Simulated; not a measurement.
# CsCuTe2: what a guessed cell relaxes into, part 3 of 3

Where does this trial cell of CsCuTe2 go when cell and atoms are let free?

DFT PBE, scalar-relativistic, plane waves, PAW. Earlier steps stand in the parts before.

### 4 Relaxation repeated from the relaxed cell

The input, input.yaml:

```yaml
crystal:
  lattice:
    - [4.8537868351, 0.0, 0.0]
    - [0.0, 4.8537868351, 0.0]
    - [0.0, 0.0, 6.2980669167]
  atoms:
    - { symbol: Cs, position: [0.5, 0.5, 0.5] }
    - { symbol: Cu, position: [0.0, 0.0, 0.0] }
    - { symbol: Te, position: [0.0, 0.0, 0.5] }
    - { symbol: Te, position: [0.5, 0.5, 0.0] }
basis:
  ecutwfc: 420
kpoints:
  mp_grid: { grid: [10, 10, 8] }
hamiltonian:
  xc: pbe
scf:
  occupations: { method: gaussian, width: 0.1 }
output:
  forces: true
  stress: true
  eigenvalues: true
relax:
  adjacent_minimum: "off"
  f_tol: 0.01
  max_steps: 80
  cell: { stress_tol: 0.05 }
```

Run with:

```sh
> dft run input.yaml --threads 1 --pin off --max-ram 2048MiB --backend cpu --events-out ev --progress --plain --runs-dir out
```

The program printed (excerpt; [...] marks lines left out):

```text
Warning: RAYON_NUM_THREADS=1 ignored (pool sized by the plan → 1); use --threads N
[...]
Pseudopotentials: kind: paw
Pseudopotential: Cs, paw, valence charge 9, recommended cutoff 420 eV (normal), Cs.paw
Pseudopotential: Cu, paw, valence charge 19, recommended cutoff 420 eV (normal), Cu.paw
Pseudopotential: Te, paw, valence charge 16, recommended cutoff 420 eV (normal), Te.paw
Functional definition: PBE
[...]
Crystal: 4 atoms, lattice volume = 148.378 Å³
[...]
--- Relaxed structure (1 steps of the walk, 1 accepted, 1 SCFs on fresh bases) ---
  F+E_penalty+E_count = -26254.00823158 eV   max|allowed force component| = 2.386e-29 eV/Å   (the final SCF, on the basis selected at the relaxed cell)
  cell:  # Å, volume = 148.3777 Å³
    - [4.8537868351, 0.0, 0.0]
    - [0.0, 4.8537868351, 0.0]
    - [0.0, 0.0, 6.2980669167]
  atoms:
    - { symbol: Cs, position: [0.5, 0.5, 0.5] }
    - { symbol: Cu, position: [0.0, 0.0, 0.0] }
    - { symbol: Te, position: [0.0, 0.0, 0.5] }
    - { symbol: Te, position: [0.5, 0.5, 0.0] }
```

Wall time 92 s (1 thread of Arm Neoverse V1, shared host); peak memory 0.7 GiB.

Step by step:

```
step  energy from step 1 (eV/cell)  largest force component (eV/Å)  pressure (GPa)  volume (Å³)
   1                        0.0000                          0.0000            0.00       148.38
   2                        0.0000                          0.0000            0.00       148.38
```

Step 1 is the start. Step 2 repeats the geometry before it on a plane-wave basis chosen anew for that cell, so its energy need not be comparable with the rows above.

|  | before | after | change |
| --- | --- | --- | --- |
| a (Å) | 4.854 | 4.854 | 0.0 % |
| b (Å) | 4.854 | 4.854 | 0.0 % |
| c (Å) | 6.298 | 6.298 | 0.0 % |
| volume (Å³/atom) | 37.09 | 37.09 | 0.0 % |
| shortest distance (Å) | 3.149 | 3.149 | 0.0 % |
| space group (0.01 Å) | P4/mmm | P4/mmm | same |

The run keeps the 16 symmetry operations of the start, so it could not have lowered the symmetry.

### 5 Summary of results

What follows sums up all 3 parts. Changes of volume or cell count from the first structure of part 1.

| quantity | value |
| --- | --- |
| symmetry at the end (tolerance 0.05 Å) | space group P4/mmm (No. 123) |
| conventional cell | a = 4.854 Å, b = 4.854 Å, c = 6.298 Å, α = 90.00°, β = 90.00°, γ = 90.00° |
| volume | 37.09 Å³/atom |
| energy over the elements | +0.47 eV/atom |
| gap on the mesh | none (metal) |

What this shows: The space group P4/mmm (No. 123) is kept, and the volume per atom grows by 9.4 % from the first guess. The formation energy is positive, so the separate elements lie lower. No finished test with a distortion of lower symmetry is shown, so the end may be a saddle point. Spin-orbit coupling is left out for Te.
